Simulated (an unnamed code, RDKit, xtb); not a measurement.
# Isomers of C3H6GaNS, a sample narrowed down, part 2 of 2

Which of a sample of isomers of C3H6GaNS is the most stable in the gas at 298.15 K, and what are its properties? The sample is small against all isomers, and the most stable one of this formula need not be in it.

xtb, the unnamed code and PySCF; isolated molecules. The steps go on from the part before.

### Step 10. c424b at MP2/def2-TZVPP

Contents of input.yaml:

```yaml
crystal:
  periodic: [false, false, false]
  atoms:
    - {symbol: C, position_ang: [1.388428, -1.877694, 1.245731]}
    - {symbol: C, position_ang: [-1.561993, -1.585543, -0.602682]}
    - {symbol: C, position_ang: [-2.238302, -0.669750, -1.494482]}
    - {symbol: Ga, position_ang: [0.225462, -0.858248, 0.020553]}
    - {symbol: N, position_ang: [-2.716810, 0.117631, -2.202269]}
    - {symbol: S, position_ang: [0.806059, 1.136057, -0.740689]}
    - {symbol: H, position_ang: [2.314908, -1.329132, 1.467793]}
    - {symbol: H, position_ang: [0.859203, -2.076946, 2.191671]}
    - {symbol: H, position_ang: [1.650659, -2.849891, 0.797857]}
    - {symbol: H, position_ang: [-0.320987, 1.303393, -1.477973]}
    - {symbol: H, position_ang: [-2.180116, -1.786457, 0.288219]}
    - {symbol: H, position_ang: [-1.383883, -2.552492, -1.102084]}
basis:
  gaussian: {orbitals: def2-TZVPP}
correlation: {method: mp2, frozen_orbitals: {Ga: 9, C: 1, H: 0, S: 5, "N": 1}}
magnetization: {spin_polarized: false}
```

Launch:

```bash
$ dft run input.yaml --threads 2 --pin off --max-ram 5220MiB --events-out events.jsonl --progress --plain --runs-dir runs
```

Log:

```text
Warning: RAYON_NUM_THREADS=2 ignored (pool sized by the plan → 2); use --threads N
Functional definition: HF
  name "HF"
  exchange = exact_x
  correlation = 0
1777 factors; integrals over basis functions are off by at most 1.0e-3 eV
mean field evaluation 1: about -67817.9006 eV, gradient 4.2e1 eV
mean field evaluation 2: about -67818.1708 eV, gradient 4.2e1 eV
mean field evaluation 4: about -67822.8424 eV, gradient 6.9e0 eV
mean field evaluation 8: about -67822.9987 eV, gradient 5.8e-1 eV
mean field evaluation 16: about -67823.0000 eV, gradient 2.6e-6 eV
mean field -67822.99998185 eV, -2492.4492772526 hartree, gradient 2.6e-6 eV, S^2 0.000000; 0 other end points of the search recorded, 0 dependent functions left out
18 core orbitals not correlated: weight in the atoms' cores, before any rotation towards them, 1.000 or more for the frozen orbitals, at most 0.000 for the correlated occupied ones
reference -67822.99998185 eV, -2492.4492772526 hartree; 21, 21 occupied and 259, 259 virtual orbitals, 1777 factors
second order -29.66171324 eV of doubles, -0.00000000 eV of singles
Total energy: -67852.66169509 eV, -2493.5393251086 hartree
```

Run time: 9.6 s. Hardware: 2 threads of Intel Xeon Platinum 8375C at 2.90GHz (Ice Lake), shared host; peak memory 0.9 GiB.

### Step 11. c226a at CCSD(T)/def2-SVP

Contents of input.yaml:

```yaml
crystal:
  periodic: [false, false, false]
  atoms:
    - symbol: C
      position_ang: [-0.320603, -2.322044, -1.041546]
    - symbol: C
      position_ang: [-1.103756, -1.175177, -0.640170]
    - symbol: C
      position_ang: [1.961109, -0.134457, 0.409611]
    - symbol: Ga
      position_ang: [0.001293, 0.073301, 0.520391]
    - symbol: "N"
      position_ang: [0.378581, -3.215347, -1.297557]
    - symbol: S
      position_ang: [1.856905, -1.484649, 1.707010]
    - symbol: H
      position_ang: [-2.002557, -1.494550, -0.090051]
    - symbol: H
      position_ang: [-1.438091, -0.608583, -1.525449]
    - symbol: H
      position_ang: [-0.711949, 1.042870, 1.519622]
    - symbol: H
      position_ang: [2.571906, 0.669279, 0.840161]
    - symbol: H
      position_ang: [2.431955, -0.525003, -0.500368]
    - symbol: H
      position_ang: [1.586403, -2.497945, 0.845920]
basis:
  gaussian:
    orbitals: def2-SVP
correlation:
  method: ccsd_t
  frozen_orbitals: {Ga: 9, C: 1, H: 0, S: 5, "N": 1}
```

Launch:

```bash
$ dft run input.yaml --threads 2 --pin off --max-ram 5220MiB --events-out events.jsonl --progress --plain --runs-dir runs
```

Log, cut to the lines that bear on the results:

```text
Warning: RAYON_NUM_THREADS=2 ignored (pool sized by the plan → 2); use --threads N
[... 2 set-up lines as earlier in the session ...]
[...]
1375 factors; integrals over basis functions are off by at most 1.1e-3 eV
[...]
mean field -67805.46372205 eV, -2491.8048315912 hartree, gradient 1.7e-6 eV, S^2 0.000000; 0 other end points of the search recorded, 0 dependent functions left out
18 core orbitals not correlated: weight in the atoms' cores, before any rotation towards them, 1.000 or more for the frozen orbitals, at most 0.000 for the correlated occupied ones
reference -67805.46372205 eV, -2491.8048315912 hartree; 21, 21 occupied and 97, 97 virtual orbitals, 1375 factors
second order -24.79388181 eV of doubles, -0.00000000 eV of singles
cycle   1  -24.81524177 eV  change   -2.1e-2 eV  update   1.3e-1
[...]
cycle  10  -25.82630720 eV  change    3.6e-5 eV  update   1.4e-5
perturbative correction -0.97776543 eV, -0.0359322168 hartree
Total energy: -67832.26779467 eV, -2492.7898630917 hartree
```

Wall time 22 s (2 threads of Intel Xeon Platinum 8375C at 2.90GHz (Ice Lake), shared host); peak memory 0.96 GiB.

### Step 12. Putting it together

Energies in kcal/mol from c424b; G adds the thermal terms to the CCSD(T)/def2-SVP + MP2/def2-TZVPP - MP2/def2-SVP energy.

| label | SMILES | spin | B3LYP/def2-SVP | HF/def2-SVP | MP2/def2-SVP | CCSD(T)/def2-SVP + MP2/def2-TZVPP - MP2/def2-SVP | G | share at equilibrium | T1 |
| --- | --- | --- | --- | --- | --- | --- | --- | --- | --- |
| c424b | [CH3][Ga]([SH])[CH2]C#N | singlet | 0.0 | 0.0 | 0.0 | 0.0 | 0.0 | 100.0 % | 0.013 |
| c226a | [N][C][CH2][GaH]1[CH2][SH]1 ‡ | singlet | 35.7 | 39.5 | 36.6 | 34.5 | 34.0 | < 0.1 % | 0.013 |
| c793d | [CH3][GaH][C@@H](S)C#N | singlet | 38.4 | 42.2 | 38.7 | 38.2 | 36.6 | < 0.1 % | 0.013 |

‡ marks the bonded skeleton alone, with all bonds drawn single: no Lewis structure was assigned that passes a check against the bond lengths.

Lowest found: c424b, `[CH3][Ga]([SH])[CH2]C#N`, a singlet. Bond lengths: C2–C3 1.446 Å, C1–Ga4 1.973 Å, C2–Ga4 2.028 Å, C3–N5 1.162 Å, Ga4–S6 2.212 Å, C1–H7 1.099 Å, C1–H8 1.102 Å, C1–H9 1.102 Å, S6–H10 1.357 Å, C2–H11 1.103 Å, C2–H12 1.103 Å. Some angles: C2–C3–N5 175.9°, C3–C2–Ga4 112.0°, C1–Ga4–C2 121.7°, C1–Ga4–S6 121.7°, C2–Ga4–S6 116.7°, C3–C2–H11 110.6°, C3–C2–H12 110.6°, Ga4–C2–H11 108.1°, Ga4–C2–H12 108.1°, Ga4–C1–H7 111.4°.

```xyz
12

C     1.3884   -1.8777    1.2457
C    -1.5620   -1.5855   -0.6027
C    -2.2383   -0.6697   -1.4945
Ga    0.2255   -0.8582    0.0206
N    -2.7168    0.1176   -2.2023
S     0.8061    1.1361   -0.7407
H     2.3149   -1.3291    1.4678
H     0.8592   -2.0769    2.1917
H     1.6507   -2.8499    0.7979
H    -0.3210    1.3034   -1.4780
H    -2.1801   -1.7865    0.2882
H    -1.3839   -2.5525   -1.1021
```

### Step 13. Results

This closing draws on all 2 parts.

| quantity | value |
| --- | --- |
| lowest structure found | [CH3][Ga]([SH])[CH2]C#N, singlet |
| next finalist | [N][C][CH2][GaH]1[CH2][SH]1 ‡, singlet, 34.0 kcal/mol higher in G |
| share at equilibrium, among the finalists | 100.0 % |
| funnel | 12 starts, 9 minima at GFN2-xTB, 10 screening runs, 3 relaxed, 3 ranked |

The lowest structure found is `[CH3][Ga]([SH])[CH2]C#N`. Among the finalists first place is clear (34.0 kcal/mol); structures outside the list aren't covered. B3LYP/def2-SVP, HF/def2-SVP and MP2/def2-SVP already put its bonding pattern lowest among the structures in one piece. The search is not exhaustive (a finite list of starts, one conformer a finalist), so a lower isomer can't be ruled out. Only 4 drawn patterns were tried, so whole families of isomers are missing, and the result ranks this sample alone. The lowest isomer need not be the one that is made and kept in a bottle, which depends on barriers.

‡ marks the bonded skeleton alone, with all bonds drawn single: no Lewis structure was assigned that passes a check against the bond lengths.
